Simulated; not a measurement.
# C3H5O6−: geometry at several levels, part 3 of 4

Wanted for C3H5O6−: geometry at several levels. Charge -1.

Gaussian bases. The steps go on from the part before.

## 4. Relaxation, HF/6-31G*

File input.yaml:

```yaml
crystal:
  periodic: [false, false, false]
  atoms:
    - { symbol: O, position_ang: [2.0601421, -0.13104057, 0.18453619] }
    - { symbol: C, position_ang: [2.12702684, 0.94009087, -0.42366688] }
    - { symbol: O, position_ang: [1.15797118, 1.64617008, -0.93139754] }
    - { symbol: O, position_ang: [0.08124652, -3.11420855, 0.54558962] }
    - { symbol: C, position_ang: [-0.12860003, -1.99666633, 0.98435437] }
    - { symbol: O, position_ang: [0.01548692, -1.69290362, 2.30295912] }
    - { symbol: O, position_ang: [-1.06091857, 0.64424887, -0.61170492] }
    - { symbol: C, position_ang: [-2.14139076, 1.25585275, -0.97932765] }
    - { symbol: O, position_ang: [-2.25887578, 2.36718971, -1.51011352] }
    - { symbol: H, position_ang: [3.13057883, 1.4284524, -0.59828632] }
    - { symbol: H, position_ang: [0.10216045, 1.20228901, -0.78877975] }
    - { symbol: H, position_ang: [-0.47573701, -1.10781697, 0.40905991] }
    - { symbol: H, position_ang: [0.35602453, -2.51012853, 2.72538587] }
    - { symbol: H, position_ang: [-3.07355521, 0.64660091, -0.76178849] }
total_charge: -1
basis:
  gaussian: { orbitals: "6-31G*" }
hamiltonian:
  xc: hf
relax:
  f_tol: 0.004
  max_steps: 150
```

Command:

```console
> dft run input.yaml --threads 4 --pin off --max-ram 10240MiB --backend cpu --events-out ev --progress --plain --runs-dir out
```

The program printed:

```text
Warning: RAYON_NUM_THREADS=4 ignored (pool sized by the plan → 4); use --threads N
The last accepted step is kept in <dir> (removed where the run ends without a failure and the disk answers)
Engine: dft, aarch64-unknown-linux-gnu
Functional definition: HF
  exchange = exact_x
  correlation = 0
1479 factors; integrals over basis functions are off by at most 5.5e-4 eV
mean field evaluation 1: about -15387.2638 eV, gradient 6.1e1 eV
mean field evaluation 2: about -15387.3978 eV, gradient 6.1e1 eV
mean field evaluation 4: about -15394.6982 eV, gradient 5.2e0 eV
mean field evaluation 8: about -15394.7973 eV, gradient 5.9e-1 eV
mean field -15394.80011379 eV, -565.7484692114 hartree, gradient 2.3e-5 eV, S^2 0.000000; 0 other end points of the search recorded, 0 dependent functions left out
the calculation of the forces begins
reference -15394.80011379 eV, -565.7484692114 hartree; 36, 36 occupied and 109, 109 virtual orbitals, 1479 factors
relax step   1: F+E_penalty+E_count = -15394.80011379 eV  Δ(F+E_penalty+E_count) = +0.000e0 eV  max|allowed force component| = 2.640e0 eV/Å  Δτ_max = 0.0000 Å  (40 SCF iters, accepted)
these checks for a lower state are left out or cut short: starts, cluster_reference, orbital_swaps, neighbouring_geometries, increment
1479 factors; integrals over basis functions are off by at most 5.3e-4 eV
mean field evaluation 16: about -15394.8986 eV, gradient 1.0e-1 eV
mean field -15395.11083955 eV, -565.7598881726 hartree, gradient 2.9e-5 eV, S^2 0.000000; 0 other end points of the search recorded, 0 dependent functions left out
the calculation of the forces begins
reference -15395.11083955 eV, -565.7598881726 hartree; 36, 36 occupied and 109, 109 virtual orbitals, 1479 factors
relax step   2: F+E_penalty+E_count = -15395.11083955 eV  Δ(F+E_penalty+E_count) = -3.107e-1 eV  max|allowed force component| = 6.051e-1 eV/Å  Δτ_max = 0.0915 Å  (37 SCF iters, accepted)
these checks for a lower state are left out or cut short: starts, cluster_reference, orbital_swaps, neighbouring_geometries, increment
1479 factors; integrals over basis functions are off by at most 5.2e-4 eV
mean field -15394.93982188 eV, -565.7536033889 hartree, gradient 1.6e-5 eV, S^2 0.000000; 0 other end points of the search recorded, 0 dependent functions left out
the calculation of the forces begins
reference -15394.93982188 eV, -565.7536033889 hartree; 36, 36 occupied and 109, 109 virtual orbitals, 1479 factors
relax step   3: F+E_penalty+E_count = -15394.93982188 eV  Δ(F+E_penalty+E_count) = +1.710e-1 eV  max|allowed force component| = 2.599e0 eV/Å  Δτ_max = 0.1341 Å  (37 SCF iters, rejected (line search))
these checks for a lower state are left out or cut short: starts, cluster_reference, orbital_swaps, neighbouring_geometries, increment
1479 factors; integrals over basis functions are off by at most 5.1e-4 eV
mean field evaluation 32: about -15395.1701 eV, gradient 7.5e-4 eV
mean field -15395.17008363 eV, -565.7620653522 hartree, gradient 3.0e-5 eV, S^2 0.000000; 0 other end points of the search recorded, 0 dependent functions left out
the calculation of the forces begins
reference -15395.17008363 eV, -565.7620653522 hartree; 36, 36 occupied and 109, 109 virtual orbitals, 1479 factors
relax step   4: F+E_penalty+E_count = -15395.17008363 eV  Δ(F+E_penalty+E_count) = -5.924e-2 eV  max|allowed force component| = 4.955e-1 eV/Å  Δτ_max = 0.0671 Å  (37 SCF iters, accepted)
these checks for a lower state are left out or cut short: starts, cluster_reference, orbital_swaps, neighbouring_geometries, increment
1479 factors; integrals over basis functions are off by at most 4.5e-4 eV
mean field -15395.19042503 eV, -565.7628128851 hartree, gradient 2.2e-5 eV, S^2 0.000000; 0 other end points of the search recorded, 0 dependent functions left out
the calculation of the forces begins
reference -15395.19042503 eV, -565.7628128851 hartree; 36, 36 occupied and 109, 109 virtual orbitals, 1479 factors
relax step   5: F+E_penalty+E_count = -15395.19042503 eV  Δ(F+E_penalty+E_count) = -2.034e-2 eV  max|allowed force component| = 5.636e-1 eV/Å  Δτ_max = 0.0525 Å  (37 SCF iters, accepted)
these checks for a lower state are left out or cut short: starts, cluster_reference, orbital_swaps, neighbouring_geometries, increment
1479 factors; integrals over basis functions are off by at most 3.7e-4 eV
mean field -15395.13351184 eV, -565.7607213637 hartree, gradient 3.1e-5 eV, S^2 0.000000; 0 other end points of the search recorded, 0 dependent functions left out
the calculation of the forces begins
reference -15395.13351184 eV, -565.7607213637 hartree; 36, 36 occupied and 109, 109 virtual orbitals, 1479 factors
relax step   6: F+E_penalty+E_count = -15395.13351184 eV  Δ(F+E_penalty+E_count) = +5.691e-2 eV  max|allowed force component| = 9.792e-1 eV/Å  Δτ_max = 0.1500 Å  (36 SCF iters, rejected (line search))
these checks for a lower state are left out or cut short: starts, cluster_reference, orbital_swaps, neighbouring_geometries, increment
1479 factors; integrals over basis functions are off by at most 3.9e-4 eV
mean field -15395.21583179 eV, -565.7637465663 hartree, gradient 2.2e-5 eV, S^2 0.000000; 0 other end points of the search recorded, 0 dependent functions left out
the calculation of the forces begins
reference -15395.21583179 eV, -565.7637465663 hartree; 36, 36 occupied and 109, 109 virtual orbitals, 1479 factors
relax step   7: F+E_penalty+E_count = -15395.21583179 eV  Δ(F+E_penalty+E_count) = -2.541e-2 eV  max|allowed force component| = 3.029e-1 eV/Å  Δτ_max = 0.0615 Å  (37 SCF iters, accepted)
these checks for a lower state are left out or cut short: starts, cluster_reference, orbital_swaps, neighbouring_geometries, increment
1479 factors; integrals over basis functions are off by at most 3.7e-4 eV
mean field -15395.21923698 eV, -565.7638717045 hartree, gradient 2.2e-5 eV, S^2 0.000000; 0 other end points of the search recorded, 0 dependent functions left out
the calculation of the forces begins
reference -15395.21923698 eV, -565.7638717045 hartree; 36, 36 occupied and 109, 109 virtual orbitals, 1479 factors
relax step   8: F+E_penalty+E_count = -15395.21923698 eV  Δ(F+E_penalty+E_count) = -3.405e-3 eV  max|allowed force component| = 9.186e-2 eV/Å  Δτ_max = 0.0395 Å  (38 SCF iters, accepted)
these checks for a lower state are left out or cut short: starts, cluster_reference, orbital_swaps, neighbouring_geometries, increment
1479 factors; integrals over basis functions are off by at most 3.7e-4 eV
mean field evaluation 64: about -15395.0038 eV, gradient 7.8e-1 eV
mean field -15395.21932161 eV, -565.7638748146 hartree, gradient 2.0e-5 eV, S^2 0.000000; 0 other end points of the search recorded, 0 dependent functions left out
the calculation of the forces begins
reference -15395.21932161 eV, -565.7638748146 hartree; 36, 36 occupied and 109, 109 virtual orbitals, 1479 factors
relax step   9: F+E_penalty+E_count = -15395.21932161 eV  Δ(F+E_penalty+E_count) = -8.463e-5 eV  max|allowed force component| = 8.028e-2 eV/Å  Δτ_max = 0.0059 Å  (29 SCF iters, accepted)
these checks for a lower state are left out or cut short: starts, cluster_reference, orbital_swaps, neighbouring_geometries, increment
1479 factors; integrals over basis functions are off by at most 3.7e-4 eV
mean field -15395.21849635 eV, -565.7638444871 hartree, gradient 2.3e-5 eV, S^2 0.000000; 0 other end points of the search recorded, 0 dependent functions left out
the calculation of the forces begins
reference -15395.21849635 eV, -565.7638444871 hartree; 36, 36 occupied and 109, 109 virtual orbitals, 1479 factors
relax step  10: F+E_penalty+E_count = -15395.21849635 eV  Δ(F+E_penalty+E_count) = +8.253e-4 eV  max|allowed force component| = 1.808e-1 eV/Å  Δτ_max = 0.0211 Å  (37 SCF iters, rejected (line search))
these checks for a lower state are left out or cut short: starts, cluster_reference, orbital_swaps, neighbouring_geometries, increment
1479 factors; integrals over basis functions are off by at most 3.7e-4 eV
mean field -15395.21978010 eV, -565.7638916638 hartree, gradient 2.2e-5 eV, S^2 0.000000; 0 other end points of the search recorded, 0 dependent functions left out
the calculation of the forces begins
reference -15395.21978010 eV, -565.7638916638 hartree; 36, 36 occupied and 109, 109 virtual orbitals, 1479 factors
relax step  11: F+E_penalty+E_count = -15395.21978010 eV  Δ(F+E_penalty+E_count) = -4.585e-4 eV  max|allowed force component| = 3.292e-2 eV/Å  Δτ_max = 0.0105 Å  (39 SCF iters, accepted)
these checks for a lower state are left out or cut short: starts, cluster_reference, orbital_swaps, neighbouring_geometries, increment
1479 factors; integrals over basis functions are off by at most 3.7e-4 eV
mean field -15395.21992511 eV, -565.7638969931 hartree, gradient 2.2e-5 eV, S^2 0.000000; 0 other end points of the search recorded, 0 dependent functions left out
the calculation of the forces begins
reference -15395.21992511 eV, -565.7638969931 hartree; 36, 36 occupied and 109, 109 virtual orbitals, 1479 factors
relax step  12: F+E_penalty+E_count = -15395.21992511 eV  Δ(F+E_penalty+E_count) = -1.450e-4 eV  max|allowed force component| = 6.374e-3 eV/Å  Δτ_max = 0.0118 Å  (39 SCF iters, accepted)
these checks for a lower state are left out or cut short: starts, cluster_reference, orbital_swaps, neighbouring_geometries, increment
1479 factors; integrals over basis functions are off by at most 3.7e-4 eV
mean field evaluation 96: about -15395.2199 eV, gradient 1.1e-5 eV
mean field -15395.21994047 eV, -565.7638975575 hartree, gradient 1.1e-5 eV, S^2 0.000000; 0 other end points of the search recorded, 0 dependent functions left out
the calculation of the forces begins
reference -15395.21994047 eV, -565.7638975575 hartree; 36, 36 occupied and 109, 109 virtual orbitals, 1479 factors
relax step  13: F+E_penalty+E_count = -15395.21994047 eV  Δ(F+E_penalty+E_count) = -1.536e-5 eV  max|allowed force component| = 7.208e-3 eV/Å  Δτ_max = 0.0025 Å  (29 SCF iters, accepted)
these checks for a lower state are left out or cut short: starts, cluster_reference, orbital_swaps, neighbouring_geometries, increment
1479 factors; integrals over basis functions are off by at most 3.7e-4 eV
mean field -15395.21399577 eV, -565.7636790937 hartree, gradient 2.2e-5 eV, S^2 0.000000; 0 other end points of the search recorded, 0 dependent functions left out
the calculation of the forces begins
reference -15395.21399577 eV, -565.7636790937 hartree; 36, 36 occupied and 109, 109 virtual orbitals, 1479 factors
relax step  14: F+E_penalty+E_count = -15395.21399577 eV  Δ(F+E_penalty+E_count) = +5.945e-3 eV  max|allowed force component| = 6.972e-1 eV/Å  Δτ_max = 0.0185 Å  (37 SCF iters, rejected (line search))
these checks for a lower state are left out or cut short: starts, cluster_reference, orbital_swaps, neighbouring_geometries, increment
1479 factors; integrals over basis functions are off by at most 3.7e-4 eV
mean field -15395.21998196 eV, -565.7638990822 hartree, gradient 2.2e-5 eV, S^2 0.000000; 0 other end points of the search recorded, 0 dependent functions left out
the calculation of the forces begins
reference -15395.21998196 eV, -565.7638990822 hartree; 36, 36 occupied and 109, 109 virtual orbitals, 1479 factors
relax step  15: F+E_penalty+E_count = -15395.21998196 eV  Δ(F+E_penalty+E_count) = -4.149e-5 eV  max|allowed force component| = 2.017e-3 eV/Å  Δτ_max = 0.0093 Å  (38 SCF iters, accepted)
these checks for a lower state are left out or cut short: starts, cluster_reference, orbital_swaps, neighbouring_geometries, increment
1479 factors; integrals over basis functions are off by at most 3.7e-4 eV
mean field -15395.22000335 eV, -565.7638998682 hartree, gradient 2.2e-5 eV, S^2 0.000000; 0 other end points of the search recorded, 0 dependent functions left out
the calculation of the forces begins
reference -15395.22000335 eV, -565.7638998682 hartree; 36, 36 occupied and 109, 109 virtual orbitals, 1479 factors
relax step  16: F+E_penalty+E_count = -15395.22000335 eV  Δ(F+E_penalty+E_count) = -2.139e-5 eV  max|allowed force component| = 6.208e-3 eV/Å  Δτ_max = 0.0102 Å  (38 SCF iters, accepted)
these checks for a lower state are left out or cut short: starts, cluster_reference, orbital_swaps, neighbouring_geometries, increment
1479 factors; integrals over basis functions are off by at most 3.7e-4 eV
mean field -15395.21999511 eV, -565.7638995653 hartree, gradient 2.2e-5 eV, S^2 0.000000; 0 other end points of the search recorded, 0 dependent functions left out
the calculation of the forces begins
reference -15395.21999511 eV, -565.7638995653 hartree; 36, 36 occupied and 109, 109 virtual orbitals, 1479 factors
relax step  17: F+E_penalty+E_count = -15395.21999511 eV  Δ(F+E_penalty+E_count) = +8.243e-6 eV  max|allowed force component| = 2.673e-2 eV/Å  Δτ_max = 0.0069 Å  (39 SCF iters, rejected (line search))
these checks for a lower state are left out or cut short: starts, cluster_reference, orbital_swaps, neighbouring_geometries, increment
1479 factors; integrals over basis functions are off by at most 3.7e-4 eV
mean field evaluation 128: about -15395.2200 eV, gradient 4.0e-4 eV
mean field -15395.22000967 eV, -565.7639001005 hartree, gradient 2.7e-5 eV, S^2 0.000000; 0 other end points of the search recorded, 0 dependent functions left out
the calculation of the forces begins
reference -15395.22000967 eV, -565.7639001005 hartree; 36, 36 occupied and 109, 109 virtual orbitals, 1479 factors
relax step  18: F+E_penalty+E_count = -15395.22000967 eV  Δ(F+E_penalty+E_count) = -6.320e-6 eV  max|allowed force component| = 1.144e-2 eV/Å  Δτ_max = 0.0035 Å  (29 SCF iters, accepted)
these checks for a lower state are left out or cut short: starts, cluster_reference, orbital_swaps, neighbouring_geometries, increment
1479 factors; integrals over basis functions are off by at most 3.7e-4 eV
mean field -15395.22001811 eV, -565.7639004106 hartree, gradient 1.1e-5 eV, S^2 0.000000; 0 other end points of the search recorded, 0 dependent functions left out
the calculation of the forces begins
reference -15395.22001811 eV, -565.7639004106 hartree; 36, 36 occupied and 109, 109 virtual orbitals, 1479 factors
relax step  19: F+E_penalty+E_count = -15395.22001811 eV  Δ(F+E_penalty+E_count) = -8.439e-6 eV  max|allowed force component| = 3.564e-3 eV/Å  Δτ_max = 0.0064 Å  (30 SCF iters, accepted)
1479 factors; integrals over basis functions are off by at most 3.7e-4 eV
mean field -15395.22001811 eV, -565.7639004106 hartree, gradient 1.1e-5 eV, S^2 0.000000; 1 other end points of the search recorded, 0 dependent functions left out
the calculation of the forces begins
reference -15395.22001811 eV, -565.7639004106 hartree; 36, 36 occupied and 109, 109 virtual orbitals, 1479 factors
Total energy: -15395.22001811 eV, -565.7639004106 hartree
Atom 0 at     2.152634    -0.022490     0.105053 Å, force    -0.000345    -0.001783    -0.000536 eV/Å
Atom 1 at     2.191156     1.021812    -0.472576 Å, force     0.000983     0.003564     0.002595 eV/Å
Atom 2 at     1.214034     1.707652    -0.962409 Å, force    -0.000107     0.000297    -0.000471 eV/Å
Atom 3 at    -0.042353    -3.151195     0.604711 Å, force    -0.000309     0.000908    -0.000658 eV/Å
Atom 4 at    -0.194586    -2.039068     1.001761 Å, force     0.000066     0.001236     0.000714 eV/Å
Atom 5 at    -0.053601    -1.729302     2.290538 Å, force     0.001476    -0.003027     0.001314 eV/Å
Atom 6 at    -1.081188     0.596156    -0.610279 Å, force     0.001667    -0.001350     0.000382 eV/Å
Atom 7 at    -2.140360     1.187762    -0.931680 Å, force    -0.002634    -0.000568     0.000880 eV/Å
Atom 8 at    -2.287395     2.286177    -1.428156 Å, force     0.000625     0.001349    -0.000528 eV/Å
Atom 9 at     3.141077     1.530460    -0.650965 Å, force    -0.000099    -0.001164    -0.001293 eV/Å
Atom 10 at     0.305831     1.292306    -0.828779 Å, force    -0.000307    -0.000584    -0.000644 eV/Å
Atom 11 at    -0.476382    -1.178465     0.411579 Å, force     0.000204    -0.002050     0.000939 eV/Å
Atom 12 at     0.218552    -2.523174     2.738806 Å, force    -0.001663     0.003308    -0.002224 eV/Å
Atom 13 at    -3.055859     0.599499    -0.720784 Å, force     0.000441    -0.000137    -0.000470 eV/Å
Dipole moment:     0.670458    -0.647592     0.782363 e Å
```

It took 50 s on 4 threads of Arm Neoverse N1, shared host; peak memory 0.4 GiB.

Relaxation path:

```csv
step,energy from step 1 (eV),largest force component (eV/Å)
1,0.0000,2.6405
2,-0.3107,0.6051
3,-0.1397,2.5991
4,-0.3700,0.4955
5,-0.3903,0.5636
6,-0.3334,0.9792
7,-0.4157,0.3029
8,-0.4191,0.0919
9,-0.4192,0.0803
10,-0.4184,0.1808
11,-0.4197,0.0329
12,-0.4198,0.0064
13,-0.4198,0.0072
14,-0.4139,0.6972
15,-0.4199,0.0020
16,-0.4199,0.0062
17,-0.4199,0.0267
18,-0.4199,0.0114
19,-0.4199,0.0036
```

Step 1 is the start. Steps 3, 6, 10, 14, 17 were tried and not accepted.

Before: Bond lengths: O1–C2 1.234 Å, C2–O3 1.302 Å, O4–C5 1.219 Å, C5–O6 1.361 Å, O7–C8 1.295 Å, C8–O9 1.237 Å, C2–H10 1.130 Å, O3–H11 1.154 Å, C5–H12 1.114 Å, O6–H13 0.981 Å, C8–H14 1.135 Å. Angles: O1–C2–O3 128.5°, O1–C2–H10 120.0°, O3–C2–H10 111.5°, C2–O3–H11 115.1°, O4–C5–O6 122.4°, O4–C5–H12 126.8°, O6–C5–H12 110.8°, C5–O6–H13 105.5°, O7–C8–O9 128.7°, O7–C8–H14 112.2°, O9–C8–H14 119.1°.

After: Bond lengths: O1–C2 1.194 Å, C2–O3 1.290 Å, O4–C5 1.191 Å, C5–O6 1.333 Å, O7–C8 1.255 Å, C8–O9 1.214 Å, C2–H10 1.092 Å, O3–H11 1.008 Å, C5–H12 1.081 Å, O6–H13 0.951 Å, C8–H14 1.108 Å. Angles: O1–C2–O3 128.6°, O1–C2–H10 121.0°, O3–C2–H10 110.4°, C2–O3–H11 114.4°, O4–C5–O6 121.7°, O4–C5–H12 126.5°, O6–C5–H12 111.7°, C5–O6–H13 107.0°, O7–C8–O9 129.3°, O7–C8–H14 113.5°, O9–C8–H14 117.2°.

(Continued in part 4 of 4.)
